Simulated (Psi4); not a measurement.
# TPSS/def2-SVP (sweep point 4) run of FK (SMILES [F][K])

Aim: the vertical ionisation energy of FK at TPSS/def2-SVP (sweep point 4), from 2 runs. The job is set up through a Python script.

The results are computed with Psi4 1.11.

### Step 1. The molecule

The species is FK (2 atoms), typed as a singlet with charge 0. SMILES: `[F][K]`. The coordinates come from a PBE0-D4/def2-TZVP relaxation.

Bond lengths: F1–K2 2.188 Å.

### Step 2. The energy at TPSS/def2-SVP (sweep point 4)

run.py

```python
import psi4

psi4.set_memory('1600 MB')
psi4.set_num_threads(1)
psi4.set_output_file('fk.out', False)

geom = psi4.geometry("""
0 1
F      0.946100    -0.362400     0.470400
K     -0.916600     0.302200    -0.466300
symmetry c1
""")

options = {'basis': 'def2-SVP', 'puream': True, 'scf_type': 'pk', 'dft_radial_points': 99, 'dft_spherical_points': 590, 'd_convergence': 1e-05, 'e_convergence': 1e-05}
psi4.set_options(options)

energy_value = psi4.energy('tpss', molecule=geom)
print('E =', round(energy_value, 9))
```

Launch:

```sh
$ python run.py
```

fk.out:

```text
Psi4 1.11 release

   => Loading Basis Set <=

    Name: DEF2-SVP
    Role: ORBITAL
    Keyword: BASIS

         ---------------------------------------------------------
                                   SCF
                              RKS Reference
                        1 Threads,   1525 MiB Core
         ---------------------------------------------------------

  ==> Geometry <==

    Molecular point group: c1
    Full point group: C_inf_v

    Geometry (in Angstrom), charge = 0, multiplicity = 1:

       Center              X                  Y                   Z               Mass
    ------------   -----------------  -----------------  -----------------  -----------------
         F           -0.000000000000     0.000000000000     1.471049281668    18.998403162730
         K            0.000000000000    -0.000000000000    -0.717272298905    38.963706486400

[... 128 lines left out ...]
   @RKS iter SAD:  -699.21912550725074   -6.99219e+02   0.00000e+00
[... 2 lines left out ...]
   @RKS iter   3:  -699.65154278616751   -1.14129e+01   5.05106e-03 DIIS/ADIIS
[... 2 lines left out ...]
   @RKS iter   6:  -699.66363969215047   -2.28384e-04   2.14686e-04 DIIS/ADIIS
[... 2 lines left out ...]
  Energy and wave function converged.
[... 35 lines left out ...]
    Nuclear Repulsion Energy =             41.3510079267646660
[... 2 lines left out ...]
    DFT Exchange-Correlation Energy =     -44.0690061050273201
[... 2 lines left out ...]
    Total Energy =                       -699.6636665161950077
[... 1 line left out ...]
Computation Completed

Properties will be evaluated at   0.000000,   0.000000,   0.000000 [a0]

Properties computed using the SCF density matrix

 Multipole Moments:

 ------------------------------------------------------------------------------------
     Multipole            Electronic (a.u.)      Nuclear  (a.u.)        Total (a.u.)
 ------------------------------------------------------------------------------------

 L = 1.  Multiply by 2.5417464519 to convert [e a0] to [Debye]
 Dipole X            :          0.0000001            0.0000000            0.0000001
 Dipole Y            :          0.0000001           -0.0000000            0.0000001
 Dipole Z            :         -2.2400905           -0.7345935           -2.9746840
 Magnitude           :                                                    2.9746840

 ------------------------------------------------------------------------------------

	total time  =          6 seconds =       0.10 minutes
```

On the terminal:

```text
E = -699.663666516
```

It took 7.5 s on 1 thread of AMD EPYC 7R43 (Zen 3), shared host; peak memory 0.48 GiB.

### Step 3. The doublet cation at the same level

fk.py

```python
import psi4

psi4.set_memory(1600000000)
psi4.set_num_threads(1)
psi4.set_output_file('fk.out', False)

geom = psi4.geometry("""
1 2
F      0.946100    -0.362400     0.470400
K     -0.916600     0.302200    -0.466300
symmetry c1
""")

options = {'reference': 'uks', 'puream': True, 'scf_type': 'pk', 'dft_radial_points': 99, 'dft_spherical_points': 590, 'd_convergence': 1e-05, 'e_convergence': 1e-05, 'maxiter': 150}
psi4.set_options(options)

e_tot, wfn = psi4.energy('tpss/def2-SVP', molecule=geom, return_wfn=True)
print(f'tpss/def2-SVP energy: {e_tot:.10f} Eh')
```

Launch:

```sh
$ python fk.py
```

fk.out:

```text
Psi4 1.11 release

   => Loading Basis Set <=

    Name: DEF2-SVP
    Role: ORBITAL
    Keyword: BASIS

         ---------------------------------------------------------
                                   SCF
                              UKS Reference
                        1 Threads,   1525 MiB Core
         ---------------------------------------------------------

  ==> Geometry <==

    Molecular point group: c1
    Full point group: C_inf_v

    Geometry (in Angstrom), charge = 1, multiplicity = 2:

       Center              X                  Y                   Z               Mass
    ------------   -----------------  -----------------  -----------------  -----------------
         F           -0.000000000000     0.000000000000     1.471049281668    18.998403162730
         K            0.000000000000    -0.000000000000    -0.717272298905    38.963706486400

[... 126 lines left out ...]
                        Total Energy        Delta E     RMS |[F,P]|
[... 3 lines left out ...]
   @UKS iter   2:  -699.32393282736882   -3.51221e-03   1.89206e-03 ADIIS/DIIS
[... 2 lines left out ...]
   @UKS iter   5:  -699.32575197498443   -7.04690e-07   8.79544e-06 DIIS
[... 10 lines left out ...]
   @S^2 Expected:                7.500000000E-01
[... 2 lines left out ...]
   @S   Observed:                5.000000000E-01
[... 48 lines left out ...]
    Nuclear Repulsion Energy =             41.3510079267646660
[... 2 lines left out ...]
    DFT Exchange-Correlation Energy =     -43.7147058626093710
[... 2 lines left out ...]
    Total Energy =                       -699.3257519749844278
[... 1 line left out ...]
  UHF NO Occupations:
  HONO-2 :   12  A 1.9999174
  HONO-1 :   13  A 1.9995804
  HONO-0 :   14  A 1.0000000
  LUNO+0 :   15  A 0.0004196
  LUNO+1 :   16  A 0.0000826
  LUNO+2 :   17  A 0.0000826
  LUNO+3 :   18  A 0.0000111

Computation Completed

Properties will be evaluated at   0.000000,   0.000000,   0.000000 [a0]

Properties computed using the SCF density matrix

 Multipole Moments:

 ------------------------------------------------------------------------------------
     Multipole            Electronic (a.u.)      Nuclear  (a.u.)        Total (a.u.)
 ------------------------------------------------------------------------------------

 L = 1.  Multiply by 2.5417464519 to convert [e a0] to [Debye]
 Dipole X            :         -0.0005203            0.0000000           -0.0005203
 Dipole Y            :         -0.0002754           -0.0000000           -0.0002754
 Dipole Z            :         -0.4982594           -0.7345935           -1.2328529
 Magnitude           :                                                    1.2328531

 ------------------------------------------------------------------------------------

	total time  =          6 seconds =       0.10 minutes
```

The script printed:

```text
tpss/def2-SVP energy: -699.3257519750 Eh
```

Wall time 7.8 s (1 thread of AMD EPYC 7R43 (Zen 3), shared host); peak memory 0.48 GiB.

### Step 4. Outcome

Level: TPSS/def2-SVP (sweep point 4).

| quantity | value |
| --- | --- |
| singlet FK: total energy | -699.66367 Eh |
| singlet FK: dipole moment | 7.56 D |
| singlet FK: HOMO energy | -3.93 eV |
| singlet FK: LUMO energy | -1.50 eV |
| singlet FK: HOMO–LUMO gap | 2.42 eV |
| doublet cation: total energy | -699.32575 Eh |
| doublet cation: HOMO energy (highest over α and β) | -16.47 eV |
| doublet cation: LUMO energy (lowest over α and β) | -14.87 eV |
| doublet cation: ⟨S²⟩ | 0.751 |
| vertical ionisation energy (to the doublet cation) | 9.195 eV |

In words: The vertical ionisation energy comes to 9.20 eV (212 kcal/mol). −ε(HOMO) before ionisation, 3.93 eV, is 5.27 eV below this ionisation energy.
